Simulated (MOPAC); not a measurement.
# PM3 run of InSiH4F (SMILES [F][InH][SiH3])

What is the vertical ionisation energy of InSiH4F at PM3? 

The results are computed with MOPAC 23.2.5.

3 further runs of the same task are left out: 3 set aside as unsound or not needed.

### 1 The molecule

InSiH4F: 7 atoms, total charge 0, spin state singlet. SMILES: `[F][InH][SiH3]`. Geometry: optimised at PM3.

Bond lengths: F1–In2 1.963 Å, In2–Si3 2.449 Å, In2–H4 1.694 Å, Si3–H5 1.481 Å, Si3–H6 1.500 Å, Si3–H7 1.482 Å. Angles: F1–In2–Si3 118.9°, F1–In2–H4 107.9°, Si3–In2–H4 132.7°, In2–Si3–H5 111.6°, In2–Si3–H6 93.6°, In2–Si3–H7 105.4°, H5–Si3–H6 114.0°, H5–Si3–H7 116.4°, H6–Si3–H7 113.1°.

### 2 The harmonic vibrations at PM3

Contents of mol.mop:

```
THERMO(200,600,200) FORCE SINGLET PM3 AUX(PRECISION=6) THREADS=1
FH4InSi charge 0
[F][InH][SiH3]
F -0.143098 1 -2.529426 1 1.114616 1
In -0.721744 1 -1.090402 1 -0.088752 1
Si 0.527658 1 1.015409 1 -0.104726 1
H -2.175454 1 -1.570620 1 -0.814666 1
H 1.928685 1 0.820300 1 0.334985 1
H -0.351667 1 1.655451 1 0.927619 1
H 0.334064 1 1.577482 1 -1.462567 1
```

Launch:

```
mopac mol.mop
```

mol.out:

```text
MOPAC v23.2.5
PM3 CALCULATION RESULTS
[...]
           Empirical Formula: H4 F In Si  =     7 atoms
      MOLECULAR POINT GROUP   :   C1
[...]
 DIPOLE           X         Y         Z       TOTAL
 POINT-CHG.     4.691     3.481     0.012     5.842
 HYBRID        -1.461    -1.334    -0.190     1.987
 SUM            3.230     2.147    -0.178     3.883
          GRADIENT NORM =   0.00762
[...]
          ZERO POINT ENERGY      18.118 KCAL/MOL
[...]
 FREQUENCY            58.56         Si3 -- H 6         +39.2% (572.8%)      0.7%
[...]
 FREQUENCY           107.65         Si3 -- H 7         +27.4% (220.4%)     56.6%
[...]
 FREQUENCY          1884.02         Si3 -- H 5         +99.5% ( 99.9%)    100.0%
[...]
 FREQUENCY          1901.39         Si3 -- H 7         +99.4% ( 99.9%)    100.0%
[...]
 FREQUENCY          1942.31         In2 -- H 4        +100.0% (100.0%)    100.0%
[...]
 FREQUENCY          1965.34         Si3 -- H 6         +99.6% ( 99.8%)     99.7%
[...]
   TEMP. (K)   PARTITION FUNCTION   H.O.F.    ENTHALPY  HEAT CAPACITY ENTROPY
                                   KCAL/MOL   CAL/MOLE    CAL/K/MOL  CAL/K/MOL
 298.00  VIB.     0.3695D+02                  2357.6962    14.6106    15.0846
         ROT.     0.1169D+06                   888.2803     2.9808    26.1689
         INT.     0.4318D+07                  3245.9765    17.5914    41.2535
         TRA.     0.2066D+28                  1480.4672     4.9680    41.2253
         TOT.                      -26.963    4726.4437    22.5594    82.4788
 200.00  VIB.     0.9706D+01                  1100.9330    10.8048    10.0211
         ROT.     0.6425D+05                   596.1613     2.9808    24.9802
[...]
           FORCE CONSTANT IN CARTESIAN COORDINATES (Millidynes/A)
    ATOM   CHEMICAL       X               Y               Z
   NUMBER   SYMBOL  FORCE CONSTANT  FORCE CONSTANT  FORCE CONSTANT
      1       F        4.310477        0.171835        0.040521
      2      In        4.720600        2.573500        0.688973
      3      Si        2.756438        1.938961        3.076067
      4       H        0.390089        1.993917        0.102902
      5       H        0.759815        1.107715        0.522220
      6       H        0.239402        0.232628        2.193257
      7       H        1.643887        0.212000        0.592599
[...]
 * JOB ENDED NORMALLY *
[...]
```

Wall time 0.1 s (1 thread of Arm Neoverse V2, shared host).

### 3 The doublet cation: the energy at PM3

Contents of fh4insi.mop:

```
DISP UHF 1SCF CHARGE=1 PM3 AUX(PRECISION=6) T=10M THREADS=1
FH4InSi

F     -0.143098 1    -2.529426 1     1.114616 1
In    -0.721744 1    -1.090402 1    -0.088752 1
Si     0.527658 1     1.015409 1    -0.104726 1
H     -2.175454 1    -1.570620 1    -0.814666 1
H      1.928685 1     0.820300 1     0.334985 1
H     -0.351667 1     1.655451 1     0.927619 1
H      0.334064 1     1.577482 1    -1.462567 1
```

Launch:

```
mopac fh4insi.mop
```

fh4insi.out:

```text
MOPAC v23.2.5
PM3 CALCULATION RESULTS
[...]
           Empirical Formula: H4 F In Si  =     7 atoms
      MOLECULAR POINT GROUP   :   C1
[...]
     SCF FIELD WAS ACHIEVED
[...]
                              SUM =        203.98243 KCAL/MOL = FINAL HEAT OF FORMATION
          TOTAL ENERGY            =       -617.80013 EV
          ELECTRONIC ENERGY       =      -1149.77413 EV
          CORE-CORE REPULSION     =        531.97400 EV
          COSMO AREA              =        123.29 SQUARE ANGSTROMS
          COSMO VOLUME            =        111.57 CUBIC ANGSTROMS
          IONIZATION POTENTIAL    =         15.939750 EV
          ALPHA SOMO LUMO (EV)    =        -15.940 -7.606
          BETA  SOMO LUMO (EV)    =        -16.484 -9.769
          NO. OF ALPHA ELECTRONS  =          9
          NO. OF BETA  ELECTRONS  =          8
          MOLECULAR WEIGHT        =        165.9355         POINT GROUP:  C1
[...]
                             CARTESIAN COORDINATES
   1    F       -0.143098000    -2.529426000     1.114616000
   2   In       -0.721744000    -1.090402000    -0.088752000
   3   Si        0.527658000     1.015409000    -0.104726000
   4    H       -2.175454000    -1.570620000    -0.814666000
   5    H        1.928685000     0.820300000     0.334985000
   6    H       -0.351667000     1.655451000     0.927619000
   7    H        0.334064000     1.577482000    -1.462567000
           Empirical Formula: H4 F In Si  =     7 atoms
      MOLECULAR POINT GROUP   :   C1
[...]
              NET ATOMIC CHARGES AND DIPOLE CONTRIBUTIONS
  ATOM NO.   TYPE          CHARGE      No. of ELECS.   s-Pop       p-Pop
    1          F          -0.273548        7.2735     1.56939     5.70416
    2         In           0.313439        2.6866     1.33417     1.35239
    3         Si           1.066564        2.9334     0.92142     2.01201
    4          H           0.102868        0.8971     0.89713
    5          H          -0.068891        1.0689     1.06889
    6          H          -0.065868        1.0659     1.06587
    7          H          -0.074563        1.0746     1.07456
 DIPOLE           X         Y         Z       TOTAL
 POINT-CHG.     2.139     8.865    -2.621     9.488
 HYBRID        -0.182    -1.577     0.770     1.765
 SUM            1.957     7.287    -1.851     7.769
[...]
                    (S**2)  =    0.812549
[...]
 * JOB ENDED NORMALLY *
[...]
```

Wall time 0.02 s (1 thread of Arm Neoverse V2, shared host).

### 4 Summary of results

At PM3:

| quantity | value |
| --- | --- |
| run 2, PM3: heat of formation | -27.0 kcal/mol |
| run 2, PM3: lowest harmonic wavenumber | 59 cm⁻¹ |
| run 2, PM3: highest harmonic wavenumber | 1965 cm⁻¹ |
| run 2, PM3: zero-point energy | 75.8 kJ/mol |
| doublet cation: total energy | -22.70374 Eh |
| doublet cation: HOMO energy (over α and β) | -15.94 eV |
| doublet cation: LUMO energy (over α and β) | -9.77 eV |
| doublet cation: heat of formation | 204.0 kcal/mol |
| doublet cation: ⟨S²⟩ | 0.813 |
| vertical ionisation energy (to the doublet cation) | 10.015 eV |

**Reading.** Removing an electron at fixed nuclei costs 10.01 eV (966 kJ/mol). All 15 modes (run 2, PM3) are real, so the shape is a minimum at this level.
